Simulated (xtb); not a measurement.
# One shape, several levels: CH6O2Sn (SMILES O[CH2][SnH2][OH])

We compute a comparison of 3 runs (GFN-FF, GFN2-xTB, GFN0-xTB) of CH6O2Sn. 

Program for the calculation: xtb 6.7.1.

1 further run of the same task is left out (set aside as unsound or not needed).

### 1 Starting point

CH6O2Sn has 10 atoms, charge 0, and is taken as a singlet. SMILES: `O[CH2][SnH2][OH]`. Geometry: optimised at GFN2-xTB. This is one conformer, not always the lowest.

Bond lengths: O1–C2 1.406 Å, C2–Sn3 2.189 Å, Sn3–O4 1.963 Å, O1–H5 0.962 Å, C2–H6 1.095 Å, C2–H7 1.096 Å, Sn3–H8 1.691 Å, Sn3–H9 1.668 Å, O4–H10 0.955 Å. Some angles: O1–C2–Sn3 108.0°, C2–Sn3–O4 107.1°, O1–C2–H6 111.5°, O1–C2–H7 111.3°, Sn3–C2–H6 108.3°, Sn3–C2–H7 109.5°, C2–O1–H5 109.0°, C2–Sn3–H8 114.4°, C2–Sn3–H9 115.5°, O4–Sn3–H8 108.4°.

### 2 Energy and forces at GFN-FF (run 1)

The input, .CHRG:

```
0
```

The input, .UHF:

```
0
```

The input, struc.tmol:

```
$coord
     -3.900149056831      0.695165990562     -0.330195625208  o
     -1.354313801188      1.342253569060     -0.728391155285  c
      0.996273061533     -1.507651848118      1.134427159052  sn
      4.534775781264     -0.584787087622      0.506686596618  o
     -4.958034748932      1.960919666645     -1.095795487887  h
     -0.904326547214      3.191214521726      0.086224423614  h
     -0.900970393616      1.399268495967     -2.749252934603  h
      0.532609859595     -4.489915572792      0.084472647497  h
      0.963314348194     -1.446585348401      4.285874284212  h
      5.147668765538     -0.656445502268     -1.188758674862  h
$end
```

The run is started by

```sh
$ xtb struc.tmol --grad --gfnff > out.txt 2> xtb.err
```

The log of the run:

```text
* xtb version 6.7.1
[...]
         ::                     SUMMARY                     ::
         :::::::::::::::::::::::::::::::::::::::::::::::::::::
         :: total energy              -1.059060249497 Eh    ::
         :: gradient norm              0.044829006352 Eh/a0 ::
         ::.................................................::
         :: bond energy               -0.991363197602 Eh    ::
         :: angle energy               0.002671945513 Eh    ::
         :: torsion energy             0.000069698965 Eh    ::
         :: repulsion energy           0.073329697637 Eh    ::
         :: electrostat energy        -0.140473982803 Eh    ::
         :: dispersion energy         -0.003530365894 Eh    ::
         :: HB energy                 -0.000000001497 Eh    ::
         :: XB energy                  0.000000000000 Eh    ::
         :: bonded atm energy          0.000235956185 Eh    ::
         :: external energy            0.000000000000 Eh    ::
         :: add. restraining           0.000000000000 Eh    ::
         :: total charge              -0.000000000000 e     ::
[...]
molecular dipole:
                 x           y           z       tot (Debye)
 q only:       -0.109       0.062      -0.446       1.178
           -------------------------------------------------
          | TOTAL ENERGY               -1.059060249497 Eh   |
          | GRADIENT NORM               0.044829006352 Eh/α |
           -------------------------------------------------
########################################################################
[WARNING] Runtime exception occurred
-1- gfnff_setup: Could not read topology file.
########################################################################
[...]
```

Standard error:

```text
normal termination of xtb
```

It took 0.021 s on 1 thread of Intel Xeon 6975P-C (Granite Rapids), shared host.

### 3 Energy and forces at GFN2-xTB (run 2)

.CHRG is that of step 2.

.UHF is that of step 2.

The input, geom.xyz:

```xyz
10

O     -2.06387000     0.36786600    -0.17473200
C     -0.71667200     0.71029000    -0.38544800
Sn     0.52720500    -0.79781500     0.60031300
O      2.39970000    -0.30945600     0.26812700
H     -2.62367900     1.03767400    -0.57987000
H     -0.47854900     1.68871800     0.04562800
H     -0.47677300     0.74046100    -1.45484200
H      0.28184500    -2.37596100     0.04470100
H      0.50976400    -0.76550000     2.26798700
H      2.72402900    -0.34737600    -0.62906400
```

The run is started by

```sh
$ xtb geom.xyz --json --grad | tee xtb.out
```

The log of the run:

```text
* xtb version 6.7.1
[...]
          :  # basis functions                  28          :
[...]
          :  # electrons                        26          :
[...]
          :  Hamiltonian                  GFN2-xTB          :
[...]
          :  net charge                          0          :
          :  unpaired electrons                  0          :
[...]
   *** convergence criteria satisfied after 14 iterations ***
[...]
         ::                     SUMMARY                     ::
         :::::::::::::::::::::::::::::::::::::::::::::::::::::
         :: total energy             -15.378690357573 Eh    ::
         :: gradient norm              0.000631730239 Eh/a0 ::
         :: HOMO-LUMO gap              5.336631542752 eV    ::
         ::.................................................::
         :: SCC energy               -15.464538383166 Eh    ::
         :: -> isotropic ES            0.054783268730 Eh    ::
         :: -> anisotropic ES          0.000285041236 Eh    ::
         :: -> anisotropic XC         -0.000672650750 Eh    ::
         :: -> dispersion             -0.004637484328 Eh    ::
         :: repulsion energy           0.085848025593 Eh    ::
         :: add. restraining           0.000000000000 Eh    ::
         :: total charge              -0.000000000000 e     ::
         :::::::::::::::::::::::::::::::::::::::::::::::::::::
[...]
        13        2.0000           -0.4126462             -11.2287 (HOMO)
        14                         -0.2165286              -5.8920 (LUMO)
[...]
     #   Z          covCN         q      C6AA      α(0)
     1   8 O        1.684    -0.435    21.538     6.266
     2   6 C        3.571     0.048    20.545     6.593
     3  50 Sn       3.547     0.222   324.799    32.950
     4   8 O        1.577    -0.501    22.964     6.466
     5   1 H        0.805     0.287     0.762     1.371
     6   1 H        0.925     0.024     2.679     2.560
     7   1 H        0.924     0.019     2.756     2.596
     8   1 H        0.929     0.014     2.832     2.632
     9   1 H        0.933     0.033     2.549     2.496
    10   1 H        0.817     0.292     0.744     1.354
[...]
     #   Z sym  total        # sym  WBO       # sym  WBO       # sym  WBO
 ---------------------------------------------------------------------------
     1   8 O    1.980 --     2 C    1.022     5 H    0.899
     2   6 C    3.945 --     1 O    1.022     6 H    0.975     7 H    0.974
                             3 Sn   0.639     8 H    0.123     9 H    0.121
     3  50 Sn   3.037 --     4 O    0.974     9 H    0.697     8 H    0.686
                             2 C    0.639
     4   8 O    2.115 --     3 Sn   0.974    10 H    0.901
     5   1 H    0.918 --     1 O    0.899
     6   1 H    0.999 --     2 C    0.975
     7   1 H    1.000 --     2 C    0.974
     8   1 H    1.000 --     3 Sn   0.686     2 C    0.123     9 H    0.106
     9   1 H    0.999 --     3 Sn   0.697     2 C    0.121     8 H    0.106
    10   1 H    0.915 --     4 O    0.901
 ---------------------------------------------------------------------------
[...]
molecular dipole:
                 x           y           z       tot (Debye)
 q only:       -0.336       0.084      -0.463
   full:       -0.642       0.673      -1.029       3.526
molecular quadrupole (traceless):
[...]
          | TOTAL ENERGY              -15.378690357573 Eh   |
          | GRADIENT NORM               0.000631730239 Eh/α |
          | HOMO-LUMO GAP               5.336631542752 eV   |
           -------------------------------------------------
[...]
```

Standard error:

```text
normal termination of xtb
```

Run time: 0.025 s. Hardware: 1 thread of Intel Xeon 6975P-C (Granite Rapids), shared host.

### 4 Energy and forces at GFN0-xTB (run 3)

geom.xyz is that of step 3.

The run is started by

```sh
$ xtb geom.xyz --gfn0 --grad -P 1 | tee run.log
```

The log of the run:

```text
* xtb version 6.7.1
[...]
[WARNING] Please study the warnings concerning your input carefully
-1- prog_main_parseArguments: The use of '--gfn0' is discouraged, please use '--gfn 0' next time
########################################################################
[...]
          :  # basis functions                  34          :
[...]
          :  # electrons                        26          :
[...]
 Zeroth order Hamiltonian       ...        0 min,  0.000 sec ( 12.212%)
[...]
         ::                     SUMMARY                     ::
         :::::::::::::::::::::::::::::::::::::::::::::::::::::
         :: total energy             -14.333954279292 Eh    ::
         :: gradient norm              0.031113388752 Eh/a0 ::
         :: HOMO-LUMO gap              5.160794176033 eV    ::
         ::.................................................::
         :: H0 energy                -14.330809388021 Eh    ::
         :: repulsion energy           0.099505260888 Eh    ::
         :: electrostat energy        -0.088186787821 Eh    ::
         :: -> Gsolv                   0.000000000000 Eh    ::
         ::    -> Gsasa                0.000000000000 Eh    ::
         ::    -> Gshift               0.000000000000 Eh    ::
         :: dispersion energy         -0.001994096143 Eh    ::
         :: short-range corr.         -0.012469268195 Eh    ::
         :: add. restraining           0.000000000000 Eh    ::
         :: total charge               0.000000000000 e     ::
         :::::::::::::::::::::::::::::::::::::::::::::::::::::
[...]
        13        2.0000           -0.4157557             -11.3133 (HOMO)
        14                         -0.2261000              -6.1525 (LUMO)
[...]
     #   Z          covCN         q      C6AA      α(0)
     1   8 O        1.684    -0.534    23.431     6.549
     2   6 C        3.571    -0.117    26.225     7.518
     3  50 Sn       3.547     0.607   305.074    31.925
     4   8 O        1.577    -0.664    26.600     6.973
     5   1 H        0.805     0.300     0.720     1.333
     6   1 H        0.925     0.096     1.824     2.112
     7   1 H        0.924     0.088     1.896     2.153
     8   1 H        0.929    -0.058     4.302     3.243
     9   1 H        0.933    -0.042     3.900     3.088
    10   1 H        0.817     0.323     0.653     1.268
[...]
     #   Z sym  total        # sym  WBO       # sym  WBO       # sym  WBO
 ---------------------------------------------------------------------------
     1   8 O    2.047 --     2 C    1.010     5 H    0.986
     2   6 C    3.957 --     1 O    1.010     7 H    0.954     6 H    0.953
                             3 Sn   0.759     4 O    0.101
     3  50 Sn   3.274 --     4 O    0.928     9 H    0.772     8 H    0.763
                             2 C    0.759
     4   8 O    2.155 --    10 H    0.979     3 Sn   0.928     2 C    0.101
     5   1 H    0.986 --     1 O    0.986
     6   1 H    0.993 --     2 C    0.953
     7   1 H    0.994 --     2 C    0.954
     8   1 H    0.995 --     3 Sn   0.763
     9   1 H    0.993 --     3 Sn   0.772
    10   1 H    0.978 --     4 O    0.979
 ---------------------------------------------------------------------------
[...]
          | TOTAL ENERGY              -14.333954279292 Eh   |
          | GRADIENT NORM               0.031113388752 Eh/α |
          | HOMO-LUMO GAP               5.160794176033 eV   |
           -------------------------------------------------
[...]
```

Standard error:

```text
normal termination of xtb
```

Wall time 0.025 s (1 thread of Intel Xeon 6975P-C (Granite Rapids), shared host).

### 5 All runs side by side

| run | level | energy (Eh) | dipole moment (D) | dispersion energy (kJ/mol) | largest force (eV/Å) | wall time |
| --- | --- | --- | --- | --- | --- | --- |
| 1 | GFN-FF | -1.059060 | 1.18 | -9.27 | 1.167 | 0.021 s |
| 2 | GFN2-xTB | -15.378690 | 3.53 | -12.18 | 0.019 | 0.025 s |
| 3 | GFN0-xTB | -14.333954 | 3.64 | -5.24 | 0.924 | 0.025 s |

### 6 Results

| quantity | value |
| --- | --- |
| run 3: total energy | -14.33395 Eh |
| run 3: dipole moment | 3.64 D |
| run 3: HOMO energy | -11.31 eV |
| run 3: LUMO energy | -6.15 eV |
| run 3: HOMO–LUMO gap | 5.16 eV |
| run 3: dispersion energy | -5.24 kJ/mol |
| run 3: largest force on an atom | 0.924 eV/Å |
| run 3: mean polarisability (D4 model) | 66.2 bohr³ |

In words: The dipole moment (its size) runs from 1.18 D (GFN-FF) to 3.64 D (GFN0-xTB). Force-field and semi-empirical energies have zeros of their own, so their totals don't compare. All runs together took 0.071 s, the longest 0.025 s.
